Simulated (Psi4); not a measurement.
**HF/3-21G run of InBr3 (indium tribromide)**

Aim: the vertical ionisation energy of InBr3 (indium tribromide) at HF/3-21G, from 2 runs. 

Program for the calculation: Psi4 1.11.

### 1 Starting point

The species is InBr3 (4 atoms), meant as a singlet with charge 0. SMILES: `[Br][In]([Br])[Br]`. The shape is that of a PBE0-D4/def2-TZVP optimisation.

Bond lengths: Br1–In2 2.437 Å, In2–Br3 2.437 Å, In2–Br4 2.437 Å. Angles: Br1–In2–Br3 120.0°, Br1–In2–Br4 120.0°, Br3–In2–Br4 120.0°.

### 2 Energy and gradient at HF/3-21G

Contents of br3in.xyz:

```xyz
4
Br3In
Br     1.641360    -0.092310     1.799350
In    -0.000040    -0.000010    -0.000050
Br    -1.193050    -2.018380    -0.665900
Br    -0.448270     2.110700    -1.133410
```

Contents of run.py:

```python
import psi4

psi4.set_memory('1600 MB')
psi4.set_num_threads(1)
psi4.core.set_output_file('br3in.out', False)

with open('br3in.xyz') as f:
    atoms = ''.join(f.readlines()[2:])
geom = psi4.geometry('0 1\n' + atoms + 'symmetry c1\nno_reorient\nno_com')

psi4.set_options(dict(basis='3-21G', puream=True, e_convergence=1e-09, d_convergence=1e-08, scf_type='pk'))

e_tot = psi4.gradient("scf")
print('gradient / Eh bohr^-1')
print(e_tot.np.round(6))
for k, v in sorted(psi4.core.scalar_variables().items()):
    print(f'{k:45s} {v:18.10f}')
```

Run with:

```bash
python run.py
```

br3in.out:

```text
[...]
  Running in c1 symmetry.
[...]
  Nuclear repulsion = 1577.721845416173437
[...]
  Multiplicity = 1
[...]
  Nalpha       = 77
  Nbeta        = 77
[...]
    Number of basis functions: 97
[...]
   @RHF iter   1: -13394.84016454087214   -7.70764e+00   6.96634e-03 ADIIS/DIIS
[...]
   @RHF iter   9: -13395.06404123840912   -5.45697e-12   2.33059e-09 DIIS
[...]
    Orbital Energies [Eh]
    ---------------------
    Doubly Occupied:
       1A   -991.804743     2A   -486.782957     3A   -486.782945
       4A   -486.782938     5A   -148.775345     6A   -138.206713
       7A   -138.205811     8A   -138.205811     9A    -64.790975
      10A    -64.790965    11A    -64.790958    12A    -57.978810
      13A    -57.978790    14A    -57.978783    15A    -57.977823
      16A    -57.977696    17A    -57.977691    18A    -57.977632
      19A    -57.977626    20A    -57.977592    21A    -29.660448
      22A    -25.201963    23A    -25.198599    24A    -25.198598
      25A    -17.602400    26A    -17.601271    27A    -17.601271
      28A    -17.598965    29A    -17.598965    30A     -9.785861
      31A     -9.785858    32A     -9.785851    33A     -7.365465
      34A     -7.365462    35A     -7.365454    36A     -7.358573
[...]
  @RHF Final Energy: -13395.06404123840912
   => Energetics <=
    Nuclear Repulsion Energy =           1577.7218454161734371
    One-Electron Energy =              -21753.7375836811588670
    Two-Electron Energy =                6780.9516970265749478
    Total Energy =                     -13395.0640412384091178
[...]
 Multipole Moments:
 ------------------------------------------------------------------------------------
     Multipole            Electronic (a.u.)      Nuclear  (a.u.)        Total (a.u.)
 ------------------------------------------------------------------------------------
 L = 1.  Multiply by 2.5417464519 to convert [e a0] to [Debye]
 Dipole X            :          0.0008964           -0.0010582           -0.0001619
 Dipole Y            :          0.0002205           -0.0002646           -0.0000441
 Dipole Z            :          0.0018010           -0.0019842           -0.0001832
 Magnitude           :                                                    0.0002484
[...]
  -Total Gradient:
     Atom            X                  Y                   Z
    ------   -----------------  -----------------  -----------------
       1       -0.014490245263     0.000815257770    -0.015885066167
       2       -0.000004202854    -0.000003446840    -0.000003613230
       3        0.010535384494     0.017820647555     0.005881263556
       4        0.003959063747    -0.018632458388     0.010007416590
[...]
```

The script printed:

```text
gradient / Eh bohr^-1
[[-1.4490e-02  8.1500e-04 -1.5885e-02]
 [-4.0000e-06 -3.0000e-06 -4.0000e-06]
 [ 1.0535e-02  1.7821e-02  5.8810e-03]
 [ 3.9590e-03 -1.8632e-02  1.0007e-02]]
CURRENT ENERGY                                 -13395.0640412384
CURRENT REFERENCE ENERGY                       -13395.0640412384
DD SOLVATION ENERGY                                 0.0000000000
HF KINETIC ENERGY                               13432.2118446901
HF POTENTIAL ENERGY                            -26827.2758859285
HF TOTAL ENERGY                                -13395.0640412384
HF VIRIAL RATIO                                     1.9972344239
NUCLEAR REPULSION ENERGY                         1577.7218454162
ONE-ELECTRON ENERGY                            -21753.7375836812
PCM POLARIZATION ENERGY                             0.0000000000
PE ENERGY                                           0.0000000000
SCF ITERATION ENERGY                           -13395.0640412384
SCF ITERATIONS                                      9.0000000000
SCF TOTAL ENERGY                               -13395.0640412384
TWO-ELECTRON ENERGY                              6780.9516970266
```

Run time: 8.4 s. Hardware: 1 thread of Intel Xeon Platinum 8375C at 2.90GHz (Ice Lake), shared host; peak memory 0.36 GiB.

### 3 The doublet cation, same level

Contents of job.inp:

```
memory 1600 MB

molecule {
  1 2
  Br     1.641360    -0.092310     1.799350
  In    -0.000040    -0.000010    -0.000050
  Br    -1.193050    -2.018380    -0.665900
  Br    -0.448270     2.110700    -1.133410
  units angstrom
  symmetry c1
}

set basis 3-21G
set reference uhf
set puream true
set e_convergence 1e-09
set d_convergence 1e-08
set scf_type pk
set maxiter 100

result, w = gradient("scf", return_wfn=True)
oeprop(w, "QUADRUPOLE", "MAYER_INDICES", "MULLIKEN_CHARGES", title="SCF")
print_variables()
```

Run with:

```bash
psi4 -i job.inp -o job.out -n 1
```

job.out:

```text
[...]
  Running in c1 symmetry.
[...]
  Nuclear repulsion = 1577.721845416173437
[...]
  Multiplicity = 2
[...]
  Nalpha       = 77
  Nbeta        = 76
[...]
    Number of basis functions: 97
[...]
   @UHF iter   1: -13394.46986195045429   -7.33734e+00   6.46828e-03 ADIIS/DIIS
[...]
   @UHF iter  16: -13394.65533106421753   -3.63798e-12   3.33866e-09 DIIS
[...]
   @S^2 Observed:                7.707120471E-01
[...]
  @UHF Final Energy: -13394.65533106421753
   => Energetics <=
    Nuclear Repulsion Energy =           1577.7218454161734371
    One-Electron Energy =              -21721.0458366290840786
    Two-Electron Energy =                6748.6686601486926520
    Total Energy =                     -13394.6553310642175347
  UHF NO Occupations:
  HONO-2 :   75  A 1.9951280
  HONO-1 :   76  A 1.9951255
[...]
  -Total Gradient:
     Atom            X                  Y                   Z
    ------   -----------------  -----------------  -----------------
       1       -0.016449874170     0.000925337117    -0.018033345634
       2       -0.000005267565    -0.000003757068    -0.000004469622
       3        0.011961109878     0.020234098835     0.006676522850
       4        0.004494031717    -0.021155679219     0.011361292306
[...]
 Multipole Moments:
 ------------------------------------------------------------------------------------
     Multipole            Electronic (a.u.)      Nuclear  (a.u.)        Total (a.u.)
 ------------------------------------------------------------------------------------
 L = 1.  Multiply by 2.5417464519 to convert [e a0] to [Debye]
 Dipole X            :         -0.0003825            0.0001330           -0.0002495
 Dipole Y            :         -0.0000930            0.0000332           -0.0000597
 Dipole Z            :         -0.0004266            0.0001579           -0.0002687
 Magnitude           :                                                    0.0003715
 L = 2.  Multiply by 1.3450342976 to convert [e a0^2] to [Debye ang]
 Quadrupole XX       :       -594.2668436          539.7421412          -54.5247023
 Quadrupole XY       :       -163.7116799          163.7771716            0.0654917
[...]
  Mulliken Charges: (a.u.)
   Center  Symbol    Alpha    Beta     Spin     Total
       1    BR    17.71276 17.32233  0.39044 -0.03509
       2    IN    23.86169 24.03313 -0.17145  1.10518
       3    BR    17.71277 17.32226  0.39051 -0.03504
       4    BR    17.71277 17.32228  0.39050 -0.03505
   Total alpha = 77.00000, Total beta = 76.00000, Total charge =  1.00000
  Mayer Bond Indices:
  Total Bond Index:
  Irrep: 1 Size: 4 x 4
[...]
```

Wall time 9 s (1 thread of Intel Xeon Platinum 8375C at 2.90GHz (Ice Lake), shared host); peak memory 0.36 GiB.

### 4 Summary of results

Level: HF/3-21G.

| quantity | value |
| --- | --- |
| singlet InBr3: total energy | -13395.06404 Eh |
| singlet InBr3: dipole moment | 0.00 D |
| singlet InBr3: HOMO energy | -11.48 eV |
| singlet InBr3: LUMO energy | 0.44 eV |
| singlet InBr3: HOMO–LUMO gap | 11.91 eV |
| singlet InBr3: largest force on an atom | 1.107 eV/Å |
| doublet cation: total energy | -13394.65533 Eh |
| doublet cation: HOMO energy (highest over α and β) | -14.65 eV |
| doublet cation: LUMO energy (lowest over α and β) | -10.76 eV |
| doublet cation: ⟨S²⟩ | 0.771 |
| doublet cation: largest force on an atom | 1.256 eV/Å |
| vertical ionisation energy (to the doublet cation) | 11.122 eV |

In words: Removing an electron at fixed nuclei costs 11.12 eV (1073 kJ/mol). The largest force (singlet InBr3) is 1.11 eV/Å: the shape isn't a stationary point for this species at this level. The negative HOMO energy of the first species, 11.48 eV, lies 0.35 eV above that difference. Relativity is left out (singlet InBr3) although the molecule holds a heavy atom. Mulliken charges (doublet cation) run from -0.04 on Br1 to +1.11 on In2; they depend strongly on the basis. Relativity is left out (doublet cation) although the molecule holds a heavy atom.
